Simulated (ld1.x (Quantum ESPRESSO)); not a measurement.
**Pseudopotential generation for antimony: RRKJ, LDA (PZ)**

Task: generate the file, and judge it by its errors in other configurations, its logarithmic derivatives, its ghosts and its cutoff.

Program: ld1.x (Quantum ESPRESSO) 7.5. Reference atom: LDA (PZ), scalar-relativistic, spherical and spin-unpolarised. All values are calculated.

### 1 Starting point

The settings as typed:

```json
{
  "element": "antimony (Sb, Z = 51)",
  "type": "norm-conserving RRKJ (Kleinman–Bylander form)",
  "frozen core": "[Ar] 3d10",
  "valence charge": "23",
  "reference configuration": "4s2 4p6 4d10 5s2 5p3",
  "partial waves": "4p (bound): rc 1.50 bohr; 4d (bound): rc 0.85 bohr; 4s (bound): rc 0.80 bohr",
  "occupied shells without a wave": "5p, 5s",
  "local potential": "the s channel",
  "core correction": "a·sin(br)/r model core inside 0.60 bohr"
}
```

The nodes and maxima of the atom's own shells, from an earlier all-electron run, set the scale for the radii.

All-electron outer shells of the reference configuration (LDA (PZ), scalar-relativistic, ld1.x):

| shell | level (eV) | outermost node (bohr) | outermost maximum (bohr) |
| --- | --- | --- | --- |
| 3p | -749.96 | 0.13 | 0.30 |
| 3d | -516.13 | – | 0.24 |
| 4s | -148.49 | 0.39 | 0.73 |
| 4p | -101.60 | 0.39 | 0.76 |
| 4d | -33.55 | 0.38 | 0.84 |
| 5s | -13.09 | 0.95 | 1.88 |
| 5p | -5.00 | 1.04 | 2.32 |

### 2 Generating the potential

Sb.in reads:

```
 &input
   title='Sb', zed=51., rel=1, dft='PZ', iswitch=3,
   config='[Kr] 4d10 5s2 5p3',
   nld=3, rlderiv=1.65, eminld=-13.0, emaxld=5.0, deld=0.04
 /
 &inputp
   pseudotype=2, tm=.false., lloc=0,
   nlcc=.true., rcore=0.60,
   file_pseudopw='Sb.UPF', file_wfcaegen='ae.wfc', file_wfcncgen='nc.wfc', file_beta='beta', file_chi='chi'
 /
3
4P  2  1   6.00   0.00  1.50  1.50  0.0
4D  3  2  10.00   0.00  0.85  0.85  0.0
4S  1  0   2.00   0.00  0.80  0.80  0.0
 &test
   configts(1)='4s2 4p6 4d10 5s2 5p3'
 /
```

Started as:

```bash
$ ld1.x < Sb.in > Sb.out
```

What the program wrote to Sb.out (without the banner and most projector matrices):

```text
     Program LD1 v.7.5
     --------------------------- All-electron run ----------------------------

     Sb
     scalar relativistic calculation

     atomic number is 51.00
     dft =PZ   lsd =0 sic =0 latt =0  beta=0.20 tr2=1.0E-14
     Exchange-correlation= PZ
                           (   1   1   0   0   0   0   0)
     mesh =1243 r(mesh) =  98.80758 a.u. xmin = -7.00 dx = 0.01250
     1 Ry =  13.60569312 eV, c = 137.03599908

     n l     nl                  e(Ry)          e(Ha)          e(eV)
     1 0     1S 1( 2.00)     -2224.8649     -1112.4325    -30270.8293
     2 0     2S 1( 2.00)      -338.6284      -169.3142     -4607.2746
     2 1     2P 1( 6.00)      -304.1831      -152.0916     -4138.6221
     3 0     3S 1( 2.00)       -66.3504       -33.1752      -902.7430
     3 1     3P 1( 6.00)       -55.1211       -27.5606      -749.9614
     4 0     4S 1( 2.00)       -10.9139        -5.4569      -148.4905
     4 1     4P 1( 6.00)        -7.4675        -3.7337      -101.6004
     3 2     3D 1(10.00)       -37.9345       -18.9673      -516.1256
     4 2     4D 1(10.00)        -2.4660        -1.2330       -33.5520
     5 0     5S 1( 2.00)        -0.9620        -0.4810       -13.0887
     5 1     5P 1( 3.00)        -0.3674        -0.1837        -4.9986

     final scf error:  8.4E-15 reached in  36 iterations

     Etot =  -12951.934048 Ry,   -6475.967024 Ha, -176220.040001 eV

     Ekin =   13543.041591 Ry,    6771.520796 Ha,  184262.467844 eV
     Encl =  -31335.967830 Ry,  -15667.983915 Ha, -426347.562012 eV
     Eh   =    5170.137657 Ry,    2585.068829 Ha,   70343.306368 eV
     Exc  =    -329.145466 Ry,    -164.572733 Ha,   -4478.252201 eV

     normalization and overlap integrals

     s(1S/1S) =  1.000000  <r> =   0.0284  <r2> =    0.0011  r(max) =   0.0184
     s(2S/2S) =  1.000000  <r> =   0.1227  <r2> =    0.0178  r(max) =   0.1034
     s(2P/2P) =  1.000000  <r> =   0.1072  <r2> =    0.0140  r(max) =   0.0826
     s(3S/3S) =  1.000000  <r> =   0.3311  <r2> =    0.1253  r(max) =   0.2991
     s(3P/3P) =  1.000000  <r> =   0.3292  <r2> =    0.1257  r(max) =   0.2954
     s(4S/4S) =  1.000000  <r> =   0.7907  <r2> =    0.7075  r(max) =   0.7266
     s(4P/4P) =  1.000000  <r> =   0.8524  <r2> =    0.8302  r(max) =   0.7639
     s(3D/3D) =  1.000000  <r> =   0.3056  <r2> =    0.1108  r(max) =   0.2449
     s(4D/4D) =  1.000000  <r> =   1.0318  <r2> =    1.2597  r(max) =   0.8442
     s(5S/5S) =  1.000000  <r> =   2.2156  <r2> =    5.5952  r(max) =   1.8789
     s(5P/5P) =  1.000000  <r> =   2.9038  <r2> =    9.8247  r(max) =   2.3237

     ------------------------ End of All-electron run ------------------------

     --------------------- Generating NC pseudopotential ---------------------

      Generating local pot.: lloc=0, matching radius rcloc =   0.8000

      Computing core charge for nlcc:

       r > 0.60 : true rho core
       r < 0.60 : rho core = a sin(br)/r    a=  26.99  b=   4.55

      Integrated core pseudo-charge :   9.22

      Wfc   4P  rcut= 1.482  Estimated cut-off energy=       84.92 Ry
      This function has    0 nodes for 0 < r <    1.482

      Wfc   4D  rcut= 0.855  Estimated cut-off energy=      314.31 Ry
      This function has    0 nodes for 0 < r <    0.855

     ------------------- End of pseudopotential generation -------------------

     [... the all-electron block is printed once more ...]


     Computing logarithmic derivative in   1.64780

       Warning: n=2, l=1 expected 0 nodes, found 1
       Setting wfc to zero for this iteration
       (This warning will only be printed once per wavefunction)

     Computing logarithmic derivative in   1.64780
     Computing the partial wave expansion
       no projector for channel:   0
     R is outside the sphere for l=    1 j= 0.00
     R is outside the sphere for l=    2 j= 0.00

     ---------------------- Testing the pseudopotential ----------------------

     Sb
     scalar relativistic calculation

     atomic number is 51.00   valence charge is 23.00
     dft =PZ   lsd =0 sic =0 latt =0  beta=0.20 tr2=1.0E-14
     mesh =1243 r(mesh) =  98.80758 xmin = -7.00 dx = 0.01250

     n l     nl             e AE (Ry)        e PS (Ry)    De AE-PS (Ry)
     1 0     4S   1( 2.00)      -10.91385      -10.91422        0.00037
     2 1     4P   1( 6.00)       -7.46749       -7.46749       -0.00000
     3 2     4D   1(10.00)       -2.46603       -2.46603        0.00000
     2 0     5S   1( 2.00)       -0.96200       -0.98022        0.01821  !
     3 1     5P   1( 3.00)       -0.36739       -0.39831        0.03092  !

     eps = 3.8E-15  iter = 20

     Etot =  -12951.934048 Ry,   -6475.967024 Ha, -176220.040001 eV
     Etotps =  -498.438528 Ry,    -249.219264 Ha,   -6781.601654 eV

     Ekin =     177.607110 Ry,      88.803555 Ha,    2416.467832 eV
     Encl =    -993.371096 Ry,    -496.685548 Ha,  -13515.502283 eV
     Ehrt =     400.241707 Ry,     200.120853 Ha,    5445.565839 eV
     Ecxc =     -57.157772 Ry,     -28.578886 Ha,    -777.671100 eV
     (Ecc =     -13.296449 Ry,      -6.648225 Ha,    -180.907411 eV)
     Epseu=     -25.758478 Ry,     -12.879239 Ha,    -350.461941 eV

     ---------------------- End of pseudopotential test ----------------------
```

It took 1.9 s on 1 thread, shared host. (Generation and the later configuration tests together.)

Partial waves on a coarse radial grid (AE all-electron, PS pseudo):

```
r (bohr)    4d AE   4d PS
   0.075  -0.2033  0.0037
   0.150  -0.5176  0.0288
   0.225  -0.5483  0.0934
   0.300  -0.3305  0.2074
   0.375  -0.0033  0.3667
   0.450   0.3287  0.5518
   0.525   0.6103  0.7332
   0.600   0.8210  0.8832
   0.675   0.9610  0.9871
   0.750   1.0395  1.0460
   0.825   1.0694  1.0696
   0.900   1.0633  1.0633
   0.975   1.0319  1.0319
   1.050   0.9837  0.9837
   1.125   0.9254  0.9254
   1.200   0.8616  0.8616
   1.275   0.7958  0.7958
   1.350   0.7304  0.7304
   1.425   0.6669  0.6669
   1.500   0.6065  0.6065
   1.575   0.5497  0.5497
   1.650   0.4968  0.4968
   1.725   0.4480  0.4480
   1.800   0.4032  0.4032
   1.875   0.3623  0.3623
   1.950   0.3251  0.3251
```

[end of part 1 of 2]
